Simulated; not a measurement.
# CuTe (zincblende): response to moved atoms and strain

How does CuTe (zincblende) push back when it is distorted? Each run changes the relaxed cell in one way. This structure was made by substitution into a known type, so it needn't be the compound's stable form.

Program: an electronic-structure code. Level of theory: DFT PBE, scalar-relativistic, plane waves, PAW. These are calculated values, not measurements.

3 further runs of the same task are left out: 2 that didn't finish, 1 set aside as unsound or not needed. Runs told in other sessions of the task aren't counted.

### Step 1. The structure to begin with

Symmetry: F-43m, No. 216, cubic system. The conventional cell has a = 5.896 Å, b = 5.896 Å, c = 5.896 Å, α = 90.00°, β = 90.00°, γ = 90.00°. Cu (site symmetry -43m) has 4 Te at 2.55 Å in its first shell of neighbours. Around Te (site symmetry -43m) lie 4 Cu at 2.55 Å.

As a file:

```
Cu Te
1.0
     0.00000    2.94777    2.94777
     2.94777    0.00000    2.94777
     2.94777    2.94777    0.00000
Cu Te
1 1
Direct
  0.00000 0.00000 0.00000
  0.25000 0.25000 0.25000
```

An earlier run at PBE left this cell at 25.614 Å³/atom and 0.00 GPa (10×10×10 mesh).

The changes: atom 2 (Te) moved 0.05 Å along y; atom 1 (Cu) moved 0.2 Å along x; strain e2 = +0.01, atoms carried along; strain e2 = +0.02, atoms carried along; all atoms moved at random (σ = 0.06 Å), cell strained at random (1 %); all atoms moved at random (σ = 0.1 Å), cell strained at random (1 %).

### Step 2. Atom 2 (Te) moved 0.05 Å along y

File input.yaml:

```yaml
crystal:
  lattice:
    - [0.0, 2.9477740129, 2.9477740129]
    - [2.9477740129, 0.0, 2.9477740129]
    - [2.9477740129, 2.9477740129, 0.0]
  atoms:
    - { symbol: Cu, position: [0.0, 0.0, 0.0], spin: 0.05 }
    - { symbol: Te, position: [0.2584809758, 0.2415190242, 0.2584809758] }
basis:
  ecutwfc: 420
  ecutrho_ratio: 4
kpoints:
  mp_grid: { grid: [10, 10, 10] }
hamiltonian:
  xc: pbe
scf:
  occupations: { method: gaussian, width: 0.05 }
  lower_state_search: "off"
output:
  forces: true
  stress: true
  eigenvalues: true
  populations: true
  write_density: true
  write_potential: true
  elf: true
  volumetric_format: npy
magnetization:
  spin_polarized: true
checkpoint:
  read: start.run
  write: ck
  compress: false
  write_wavefunctions: false
  write_every: 100000
```

start.run holds the converged state of the cell before the atoms were moved.

Launch:

```
$ dft run input.yaml --threads 2 --pin off --max-ram 2662MiB --backend cpu --events-out ev --progress --plain --runs-dir out
```

Log (excerpt; [...] marks lines left out):

```text
Warning: checkpoint.read: the run can stay near the saved state's solution: 1 site(s) moved relative to the saved geometry (max |Δs| = 8.481e-3 fractional); the SCF starts from the saved state under `checkpoint.density_extrapolation: transplant`, in force with no word given. A run without [...]
Warning: RAYON_NUM_THREADS=2 ignored (pool sized by the plan → 2); use --threads N
[...]
Pseudopotentials: kind: paw
Pseudopotential: Cu, paw, valence charge 19, recommended cutoff 420 eV (normal), Cu.paw
Pseudopotential: Te, paw, valence charge 16, recommended cutoff 420 eV (normal), Te.paw
Functional definition: PBE
[...]
Crystal: 2 atoms, lattice volume = 51.229 Å³
Basis set: ecut = 420 eV, 965 PW (Γ), exchange–correlation on 60×60×60 points (8 copies of the dense FFT grid, shifted against one another)
Bands: 22, of which v1, the nominal top of the filled ones, is band 18 counted from 1 (17 counted from 0)
Symmetry: 4 space group operations
Space group: Imm2 (ITA 44), of the structure as read, at distance tolerance 3.7e-5 Å
Magnetic group: BNS 44.229 (UNI 327), of the structure as read, at distance tolerance 3.7e-5 Å
k-points: 171 of 1000 (time reversal used)
[...]
Starting moments: Σ|m| = 0.05 μB on 1 of 2 sites; this step starts from the density that it was given
[...]
SCF iter   1: F=—  HF=-13605.174915 eV  |F-HF|=—  |Δ(HF+E_count)|=         —  Δρ=8.33e-4 (↑8.33e-4 ↓8.33e-4)  dr2=9.03e-4  dr2_m=2.14e-11  M=0.000 μB ∫|m|=0.000 μB  β_m=0.30  ethr=2.65e-6  ⟨swp⟩=3.1  Hψ=50944  notcnv=0
[...]
spin=Collinear: Kerker preconditioning applied to the charge; magnetization (m = ρ↑ − ρ↓) channel mixes plain (no charge-response kernel on spin).
[...]
SCF iter   6: F=-13605.174870 eV  HF=-13605.174869 eV  |F-HF|=2.00e-8  |Δ(HF+E_count)|=   6.32e-8  Δρ=4.34e-6 (↑4.34e-6 ↓4.34e-6)  dr2=7.11e-8  dr2_m=3.41e-16  M=0.000 μB ∫|m|=0.000 μB  ethr=2.86e-10  ⟨swp⟩=6.9  Hψ=46920  notcnv=0
WARN: the starting moments were not kept: the SCF closed with an absolute magnetisation of 1.5e-8 μB, where they sum to 0.05 μB in size (1 site). That is at most 0.1 of that sum. Measured as dr2_m measures the in/out step, that magnetisation stands 4.8e-17 eV from none, at or under the [...]
SCF converged after 6 iterations
Magnetization: 0.0000 μB (17.5000 up, 17.5000 down)
Absolute magnetization: 0.0000 μB (∫|ρ↑−ρ↓|, with the PAW one-centre terms)
Spin contamination: 0.0000 ħ² per cell (⟨S²⟩ above its minimum at these occupations)
Per-site moments (μB) at R_I (Å): [(2.7335966277032704e-9, 1.0412777970707876), (1.5638389321011033e-9, 1.0412777970707876)]
Free energy (F): -13605.174870 eV
[...]
E sigma→0 (E₀):  -13605.174157 eV
Entropy (-TS):   -0.001425 eV (-0.712 meV/atom)
Fermi energy:    8.559290 eV
[...]
--- Forces (eV/Å), atoms counted from 1 ---
  atom   1  Cu     0.00000000     0.24540976     0.00000000
  atom   2  Te    -0.00000000    -0.24547723     0.00000000
[...]
--- Stress (GPa, compression-positive) ---
        0.054627       0.000000      -1.058611
        0.000000       0.091084      -0.000000
       -1.058611      -0.000000       0.054627
  P = ⅓ Tr σ = 0.0668 GPa (0.668 kbar)
--- Band table (eV; the first three rows and the last of 342) ---
  k-point 0 ↑: bands = ["-103.7527", "-61.1469", "-61.1305", "-61.1133", "-27.9091", "-27.9086", "-27.9068", "-27.8960", "-27.8944", "-3.3183", "5.1374", "5.1890", "5.2453", "6.1105", "6.1137", "9.9070", "9.9239", "9.9264", "11.6861", "14.1658", "14.1911", "14.2298"]
[...]
--- Löwdin populations: 2 sites ---
  site symbol       q [e]    m [muB]
     0     Cu     18.4553     0.0000
     1     Te     16.3597     0.0000
  spilling = 0.005286 (of n_electrons = 35.000000)
```

Run time: 18 s. Hardware: 2 threads of Arm Neoverse V2, shared host; peak memory 0.6 GiB.

This gives: volume 25.614 Å³/atom, pressure 0.07 GPa, metallic, no moment left.

Forces on the atoms, as numbers:

| atom | x (eV/Å) | y (eV/Å) | z (eV/Å) |
| --- | --- | --- | --- |
| Cu1 | 0.000 | 0.245 | 0.000 |
| Te2 | 0.000 | -0.245 | 0.000 |

Axes a, b and c in the maps are those of this run's conventional cell (a, b, c = 4.169, 4.169, 5.896 Å).

Density in a lattice plane of the grid's cell (edges 4.17 and 5.90 Å, at 0.000 of the third edge), which holds Cu and Te.

Ten even steps from ' ' (0.01 e/Å³) to '@' (70.06 e/Å³):
```
==::                          ::
                                
                                
              ......            
              ..::..            
              ......            
                                
                                
                                
                                
                                
                                
                                
                                
                                
                                
                                
                                
==::                          ::
@@++..                      ..++
```
Columns run along the first of these edges and rows up along the second, over one cell in 16 and 20 even steps from the bottom left corner. Atoms in the plane (fractional): Cu at (0.00, 0.00), Te at (0.50, 0.76).

ELF in the same plane.

Ten even steps from ' ' (0.01) to '@' (0.93):
```
##++::..::++****++****++::..::++
::::..::==**++++==++++**==::..::
....::==**++==::..::==++**==::..
..::--****==::      ::==****--::
..::==**++==..      ..==++**==::
..::==**++==::      ::==++**==::
  ..--++**++==--::--==++**++--..
    ..==++**++++++++++**++==..  
      ::--++**********++--::    
        ..--==++++++==--..      
          ....::::::....        
                                
                                
......                      ....
........                  ......
..........              ........
............          ..........
::::..........................::
##++::....::----------::....::++
@@%%--::..--++++**++++--..::--%%
```
Columns run along the first of these edges and rows up along the second, over one cell in 16 and 20 even steps from the bottom left corner. Atoms in the plane (fractional): Cu at (0.00, 0.00), Te at (0.50, 0.76).

Both are smooth fields of the valence electrons: close to the nuclei they are not physical.

The highest ELF values outside the cores: 0.62 beside Te, off the lines to its neighbours, 1.2 Å from Te.

### Step 3. Atom 1 (Cu) moved 0.2 Å along x

input.yaml, as its differences from that of step 2:

```diff
@@ -6,4 +6,4 @@
   atoms:
-    - { symbol: Cu, position: [0.0, 0.0, 0.0], spin: 0.05 }
-    - { symbol: Te, position: [0.2584809758, 0.2415190242, 0.2584809758] }
+    - { symbol: Cu, position: [-0.0339239031, 0.0339239031, 0.0339239031], spin: 0.05 }
+    - { symbol: Te, position: [0.25, 0.25, 0.25] }
 basis:
@@ -23,6 +23,2 @@
   populations: true
-  write_density: true
-  write_potential: true
-  elf: true
-  volumetric_format: npy
 magnetization:
```

start.run holds the converged state of the cell before the atoms were moved.

Launch:

```
$ dft run input.yaml --threads 2 --pin off --max-ram 2662MiB --backend cpu --events-out ev --progress --plain --runs-dir out
```

Log (excerpt; [...] marks lines left out):

```text
Warning: checkpoint.read: the run can stay near the saved state's solution: 1 site(s) moved relative to the saved geometry (max |Δs| = 3.392e-2 fractional); the SCF starts from the saved state under `checkpoint.density_extrapolation: transplant`, in force with no word given. A run without [...]
Warning: RAYON_NUM_THREADS=2 ignored (pool sized by the plan → 2); use --threads N
[...]
[... 4 set-up lines as earlier in the session ...]
[...]
Crystal: 2 atoms, lattice volume = 51.229 Å³
Basis set: ecut = 420 eV, 965 PW (Γ), exchange–correlation on 60×60×60 points (8 copies of the dense FFT grid, shifted against one another)
Bands: 22, of which v1, the nominal top of the filled ones, is band 18 counted from 1 (17 counted from 0)
[... 2 set-up lines as earlier in the session ...]
Magnetic group: BNS 44.229 (UNI 327), of the structure as read, at distance tolerance 3.7e-5 Å
k-points: 171 of 1000 (time reversal used)
[...]
WARN: the starting moments were not kept: the SCF closed with an absolute magnetisation of 4.4e-7 μB, where they sum to 0.05 μB in size (1 site). That is at most 0.1 of that sum. Measured as dr2_m measures the in/out step, that magnetisation stands 1.7e-14 eV from none, at or under the [...]
SCF converged after 9 iterations
Magnetization: -0.0000 μB (17.5000 up, 17.5000 down)
Absolute magnetization: 0.0000 μB (∫|ρ↑−ρ↓|, with the PAW one-centre terms)
Spin contamination: 0.0000 ħ² per cell (⟨S²⟩ above its minimum at these occupations)
Per-site moments (μB) at R_I (Å): [(-1.9889750685607302e-8, 1.0076720619093693), (-2.6630950476343264e-8, 1.0076720619093693)]
Free energy (F): -13605.082642 eV
[...]
E sigma→0 (E₀):  -13605.081593 eV
Entropy (-TS):   -0.002097 eV (-1.048 meV/atom)
Fermi energy:    8.559433 eV
[...]
--- Forces (eV/Å), atoms counted from 1 ---
  atom   1  Cu    -0.98568196    -0.00000000    -0.00000000
  atom   2  Te     0.98569216     0.00000000    -0.00000000
[...]
--- Stress (GPa, compression-positive) ---
        0.508821      -0.000000       0.000000
       -0.000000       1.329615       4.518287
        0.000000       4.518287       1.329615
  P = ⅓ Tr σ = 1.0560 GPa (10.560 kbar)
--- Band table (eV; the first three rows and the last of 342) ---
[... band rows left out ...]
[...]
--- Löwdin populations: 2 sites ---
  site symbol       q [e]    m [muB]
     0     Cu     18.4575    -0.0000
     1     Te     16.3587    -0.0000
  spilling = 0.005253 (of n_electrons = 35.000000)
```

Run time: 20 s. Hardware: 2 threads of Arm Neoverse V2, shared host; peak memory 0.6 GiB.

In short: volume 25.614 Å³/atom, pressure 1.06 GPa, a metal on this mesh, no moment left.

Forces on the atoms, as numbers:

| atom | x (eV/Å) | y (eV/Å) | z (eV/Å) |
| --- | --- | --- | --- |
| Cu1 | -0.986 | 0.000 | 0.000 |
| Te2 | 0.986 | 0.000 | 0.000 |

(Continued in part 2 of 2.)
